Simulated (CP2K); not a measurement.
# GaHClOF (SMILES [OH][Ga]([F])[Cl]) at PBE/TZV2P-MOLOPT-PBE-GTH (core potential)

What is the energy change on altering one bond length of GaHClOF at PBE/TZV2P-MOLOPT-PBE-GTH (core potential)? 

Program for the calculation: CP2K 2026.2.

## 1. The molecule

GaHClOF: 5 atoms, total charge 0, spin state singlet. As SMILES, `[OH][Ga]([F])[Cl]`. The shape is that of a PBE0-D4/def2-TZVP optimisation. This is one conformer, not always the lowest.

Bond lengths: O1–Ga2 1.761 Å, Ga2–F3 1.733 Å, Ga2–Cl4 2.115 Å, O1–H5 0.961 Å. Angles: O1–Ga2–F3 117.4°, O1–Ga2–Cl4 124.1°, F3–Ga2–Cl4 118.5°, Ga2–O1–H5 113.2°.

## 2. The energy at PBE/TZV2P-MOLOPT-PBE-GTH (core potential)

Contents of mol.inp:

```
&global
  project_name mol
  run_type ENERGY
  print_level MEDIUM
&end global

&force_eval
  method QS
  &dft
    basis_set_file_name BASIS_MOLOPT_UZH
    potential_file_name POTENTIAL_UZH
    &qs
      method GPW
      eps_default 1.0E-10
    &end qs
    &mgrid
      cutoff 400
      rel_cutoff 50
      ngrids 4
    &end mgrid
    &poisson
      periodic NONE
      poisson_solver WAVELET
    &end poisson
    &scf
      scf_guess ATOMIC
      eps_scf 1.0E-06
      max_scf 30
      &ot
        minimizer DIIS
        preconditioner FULL_SINGLE_INVERSE
      &end ot
      &outer_scf
        eps_scf 1.0E-06
        max_scf 5
      &end outer_scf
    &end scf
    &xc
      &xc_functional PBE
      &end xc_functional
    &end xc
    &print
      &moments
        periodic F
        reference COM
        max_moment 1
      &end moments
      &mo_cubes
        nlumo 5
        nhomo -1
        write_cube F
      &end mo_cubes
      &hirshfeld OFF
      &end hirshfeld
    &end print
  &end dft
  &subsys
    &cell
      abc 13.6 13.6 13.6
      periodic NONE
    &end cell
    &coord
      O     -0.411400    -1.212900     0.567400
      Ga     0.024700     0.194000    -0.397200
      F     -0.341800     0.143700    -2.089800
      Cl     0.960300     1.923100     0.382300
      H     -0.182000    -1.121400     1.495800
    &end coord
    &topology
      &center_coordinates
      &end center_coordinates
    &end topology
    &kind O
      basis_set TZV2P-MOLOPT-PBE-GTH-q6
      potential GTH-PBE-q6
    &end kind
    &kind Ga
      basis_set TZV2P-MOLOPT-PBE-GTH-q13
      potential GTH-PBE-q13
    &end kind
    &kind F
      basis_set TZV2P-MOLOPT-PBE-GTH-q7
      potential GTH-PBE-q7
    &end kind
    &kind Cl
      basis_set TZV2P-MOLOPT-PBE-GTH-q7
      potential GTH-PBE-q7
    &end kind
    &kind H
      basis_set TZV2P-MOLOPT-PBE-GTH-q1
      potential GTH-PBE-q1
    &end kind
  &end subsys
&end force_eval
```

On the command line:

```console
$ OMP_NUM_THREADS=1 cp2k.psmp -i mol.inp -o mol.out
```

Output:

```text
CP2K| version string:                                       CP2K version 2026.2
[...]
 GLOBAL| Method name                                                        CP2K
[...]
 GLOBAL| Run type                                                         ENERGY
[...]
 DFT| Spin restricted Kohn-Sham (RKS) calculation                            RKS
 DFT| Multiplicity                                                             1
[...]
 DFT| Charge                                                                   0
[...]
 FUNCTIONAL| PBE:
 QS| Method:                                                                 GPW
[...]
 QS| Density cutoff [a.u.]:                                                200.0
[...]
 QS| Relative density cutoff [a.u.]:                                        25.0
[...]
                             - Atoms:                                          5
[...]
                             - Spherical basis functions:                    142
[...]
 Number of electrons:                                                         34
[...]
     1 OT DIIS     0.80E-01    6.4     0.11322513      -128.7799285119 -1.29E+02
[...]
    29 OT DIIS     0.80E-01    5.2     0.00000074      -130.5125036235 -3.78E-10
  *** SCF run converged in    29 steps ***
[...]
  Overlap energy of the core charge distribution:               0.00000009516203
  Self energy of the core charge distribution:               -238.29680747912280
  Core Hamiltonian energy:                                     67.52415357197243
  Hartree energy:                                              61.92641545357043
  Exchange-correlation energy:                                -21.66626526508166
  Total energy:                                              -130.51250362349955
[...]
                     Mulliken Population Analysis
 #  Atom  Element  Kind  Atomic population                           Net charge
       1     O        1          6.431192                             -0.431192
       2     Ga       2         11.977420                              1.022580
       3     F        3          7.413667                             -0.413667
       4     Cl       4          7.331302                             -0.331302
       5     H        5          0.846419                              0.153581
 # Total charge                             34.000000                 -0.000000
[...]
  Dipole moment [Debye]
    X=  0.3842058E+00 Y= -0.1077133E+00 Z=  0.2141057E+01  Total=      2.1779210
[...]
 HOMO - LUMO gap [eV] :    5.300536
 ENERGY| Total FORCE_EVAL ( QS ) energy [hartree]           -130.512503623499555
[...]
```

It took 2.7 min on 1 thread of Arm Neoverse V1, shared host; peak memory 1.9 GiB.

## 3. The distorted shape at the same level

Contents of molecule.inp:

```
&FORCE_EVAL
 METHOD QS
 &DFT
  BASIS_SET_FILE_NAME BASIS_MOLOPT_UZH
  POTENTIAL_FILE_NAME POTENTIAL_UZH
  CHARGE 0
  MULTIPLICITY 1
  &QS
   METHOD GPW
   EPS_DEFAULT 1.0E-10
  &END QS
  &MGRID
   CUTOFF 400
   REL_CUTOFF 50
   NGRIDS 4
  &END MGRID
  &POISSON
   PERIODIC NONE
   POISSON_SOLVER WAVELET
  &END POISSON
  &SCF
   SCF_GUESS ATOMIC
   EPS_SCF 1.0E-06
   MAX_SCF 50
   &OT ON
    MINIMIZER DIIS
    PRECONDITIONER FULL_ALL
   &END OT
   &OUTER_SCF
    EPS_SCF 1.0E-06
    MAX_SCF 5
   &END OUTER_SCF
  &END SCF
  &XC
   &XC_FUNCTIONAL PBE
   &END XC_FUNCTIONAL
  &END XC
  &PRINT
   &MOMENTS
    PERIODIC F
    REFERENCE COM
    MAX_MOMENT 1
   &END MOMENTS
   &MO_CUBES
    NLUMO 3
    NHOMO -1
    WRITE_CUBE F
   &END MO_CUBES
   &HIRSHFELD OFF
   &END HIRSHFELD
  &END PRINT
 &END DFT
 &SUBSYS
  &CELL
   ABC [angstrom] 13.7 13.7 13.7
   PERIODIC NONE
  &END CELL
  &COORD
   O      6.164150     5.282000     7.644766
   Ga     6.600250     6.688900     6.680166
   F      6.233750     6.638600     4.987566
   Cl     7.535850     8.418000     7.459666
   H      6.427962     5.387226     8.712434
  &END COORD
  &KIND O
   BASIS_SET TZV2P-MOLOPT-PBE-GTH-q6
   POTENTIAL GTH-PBE-q6
  &END KIND
  &KIND Ga
   BASIS_SET TZV2P-MOLOPT-PBE-GTH-q13
   POTENTIAL GTH-PBE-q13
  &END KIND
  &KIND F
   BASIS_SET TZV2P-MOLOPT-PBE-GTH-q7
   POTENTIAL GTH-PBE-q7
  &END KIND
  &KIND Cl
   BASIS_SET TZV2P-MOLOPT-PBE-GTH-q7
   POTENTIAL GTH-PBE-q7
  &END KIND
  &KIND H
   BASIS_SET TZV2P-MOLOPT-PBE-GTH-q1
   POTENTIAL GTH-PBE-q1
  &END KIND
 &END SUBSYS
&END FORCE_EVAL
&GLOBAL
 PROJECT molecule
 RUN_TYPE ENERGY
 PRINT_LEVEL MEDIUM
&END GLOBAL
```

On the command line:

```console
$ OMP_NUM_THREADS=1 cp2k.psmp molecule.inp > molecule.out
```

Output (excerpt; [...] marks lines left out):

```text
CP2K| version string:                                       CP2K version 2026.2
[...]
 GLOBAL| Method name                                                        CP2K
[...]
 GLOBAL| Run type                                                         ENERGY
[...]
 DFT| Spin restricted Kohn-Sham (RKS) calculation                            RKS
 DFT| Multiplicity                                                             1
[...]
 DFT| Charge                                                                   0
[...]
 FUNCTIONAL| PBE:
 QS| Method:                                                                 GPW
[...]
 QS| Density cutoff [a.u.]:                                                200.0
[...]
 QS| Relative density cutoff [a.u.]:                                        25.0
[...]
                             - Atoms:                                          5
[...]
                             - Spherical basis functions:                    142
[...]
 Number of electrons:                                                         34
[...]
     1 OT DIIS     0.15E+00    6.1     0.10253271      -128.7270114600 -1.29E+02
[...]
    24 OT DIIS     0.15E+00    5.2     0.00000067      -130.5010382264 -1.93E-10
  *** SCF run converged in    24 steps ***
[...]
  Overlap energy of the core charge distribution:               0.00000006415838
  Self energy of the core charge distribution:               -238.29680747912280
  Core Hamiltonian energy:                                     67.33310210481329
  Hartree energy:                                              62.06983755659898
  Exchange-correlation energy:                                -21.60717047281890
  Total energy:                                              -130.50103822637107
[...]
                     Mulliken Population Analysis
 #  Atom  Element  Kind  Atomic population                           Net charge
       1     O        1          6.537943                             -0.537943
       2     Ga       2         11.981162                              1.018838
       3     F        3          7.413564                             -0.413564
       4     Cl       4          7.333645                             -0.333645
[...]
  Dipole moment [Debye]
    X=  0.3805000E+00 Y= -0.1777350E+00 Z=  0.2277724E+01  Total=      2.3161163
[...]
 HOMO - LUMO gap [eV] :    5.153707
 ENERGY| Total FORCE_EVAL ( QS ) energy [hartree]           -130.501038226371065
[...]
```

Wall time 2.2 min (1 thread of Arm Neoverse V1, shared host); peak memory 1.9 GiB.

## 4. Summary of results

Level: PBE/TZV2P-MOLOPT-PBE-GTH (core potential).

```
                                                         quantity          value
                                        first shape: total energy  -130.51250 Eh
                                       first shape: dipole moment         2.18 D
                                         first shape: HOMO energy       -8.14 eV
                                         first shape: LUMO energy       -2.84 eV
                                       first shape: HOMO–LUMO gap        5.30 eV
                                    distorted shape: total energy  -130.50104 Eh
                                   distorted shape: dipole moment         2.32 D
                                     distorted shape: HOMO energy       -8.04 eV
                                     distorted shape: LUMO energy       -2.89 eV
                                   distorted shape: HOMO–LUMO gap        5.15 eV
energy change with the O1–H5 bond stretched from 0.961 to 1.105 Å       0.312 eV
```

What this shows: With the O1–H5 bond stretched from 0.961 to 1.105 Å the energy rises by 0.31 eV (30.1 kJ/mol). The first shape isn't relaxed at this level, so the change isn't measured from a minimum.
